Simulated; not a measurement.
**PF3 (phosphorus trifluoride): SVWN5/6-311+G(d,p)**

What is the electronic atomisation energy of PF3 (phosphorus trifluoride) at SVWN5/6-311+G**? 

The calculation is run with an electronic-structure code.

38 further runs of the same task are left out: 6 that didn't finish, 32 set aside as unsound or not needed.

## 1. The molecule

The species is PF3 (4 atoms), meant as a singlet with charge 0. SMILES: `FP(F)F`. Geometry: relaxed at PBE0-D4/def2-TZVP.

Bond lengths: F1–P2 1.572 Å, P2–F3 1.572 Å, P2–F4 1.572 Å. Angles: F1–P2–F3 97.6°, F1–P2–F4 97.6°, F3–P2–F4 97.6°.

## 2. The energy at SVWN5/6-311+G(d,p)

File run.yaml:

```yaml
crystal:
  periodic: [false, false, false]
  atoms:
    - {symbol: F, position_ang: [0.834400, -0.663200, 0.874500]}
    - {symbol: P, position_ang: [-0.297500, 0.314600, 0.392300]}
    - {symbol: F, position_ang: [-1.061900, -0.696500, -0.536900]}
    - {symbol: F, position_ang: [0.525000, 1.045200, -0.730000]}
basis:
  gaussian:
    orbitals: 6-311+G_st__st_-spherical.json
hamiltonian:
  xc: {name: SVWN5}
accuracy: high
output:
  orbitals: {seedname: orbitals}
```

The basis set 6-311+G** is read from a file made from the Basis Set Exchange's data (not shown).

Run with:

```sh
$ dft run run.yaml --threads 1 --pin off --max-ram 3480MiB --events-out events.jsonl --progress --plain --runs-dir runs
```

Log:

```text
Warning: RAYON_NUM_THREADS=1 ignored (pool sized by the plan → 1); use --threads N
Functional definition: SVWN5
  name "SVWN5"
  exchange = slater_x
  correlation = vwn5_c
1724 factors; integrals over basis functions are off by at most 3.4e-9 eV
mean field evaluation 1: about -17355.8538 eV, gradient 5.2e1 eV
mean field evaluation 2: about -17342.5787 eV, gradient 1.1e2 eV
mean field evaluation 4: about -17359.3375 eV, gradient 1.3e0 eV
mean field evaluation 8: about -17359.3380 eV, gradient 1.2e-2 eV
mean field evaluation 16: about -17359.3380 eV, gradient 3.4e-6 eV
mean field -17359.33802650 eV, -637.9439058918 hartree, gradient 4.9e-8 eV, S^2 0.000000; 0 other end points of the search recorded, 0 dependent functions left out
reference -17359.33803145 eV, -637.9439060738 hartree; 21, 21 occupied and 75, 75 virtual orbitals, 1724 factors
Total energy: -17359.33803145 eV, -637.9439060738 hartree
```

Run time: 3.3 s. Hardware: 1 thread of Arm Neoverse V1, shared host; peak memory 0.2 GiB.

## 3. The F atom, same level

File molecule.yaml:

```yaml
crystal:
  periodic: [false, false, false]
  atoms:
    - {symbol: F, position_ang: [0.000000, 0.000000, 0.000000]}
basis:
  gaussian: {orbitals: 6-311+G_st__st_.json}
magnetization: {spin_polarized: true, initial_magnetization: 1}
hamiltonian: {xc: {name: SVWN5}}
accuracy: high
```

The basis set 6-311+G** is read from a file made from the Basis Set Exchange's data (not shown).

Run the same way, it converges to -99.09788 Eh (log not shown).

## 4. The P atom

File molecule.yaml:

```yaml
crystal:
  periodic: [false, false, false]
  atoms:
    - symbol: P
      position_ang: [0.000000, 0.000000, 0.000000]
basis:
  gaussian:
    orbitals: 6-311+G_st__st_-spherical.json
magnetization:
  spin_polarized: true
  initial_magnetization: 3
hamiltonian:
  xc: {name: SVWN5}
accuracy: high
```

The basis set 6-311+G** is read from a file made from the Basis Set Exchange's data (not shown).

Run the same way, it converges to -339.99312 Eh (log not shown).

## 5. What came out

Level: SVWN5/6-311+G**.

```
                     quantity          value
       molecule: total energy  -637.94391 Eh
        molecule: HOMO energy       -8.21 eV
        molecule: LUMO energy       -1.67 eV
      molecule: HOMO–LUMO gap        6.54 eV
         F atom: total energy   -99.09788 Eh
                 F atom: ⟨S²⟩          0.751
         P atom: total energy  -339.99312 Eh
                 P atom: ⟨S²⟩          3.751
electronic atomisation energy      17.881 eV
```

Taking the molecule apart into free atoms costs 17.88 eV (1725 kJ/mol), before zero-point energy and without spin-orbit coupling.
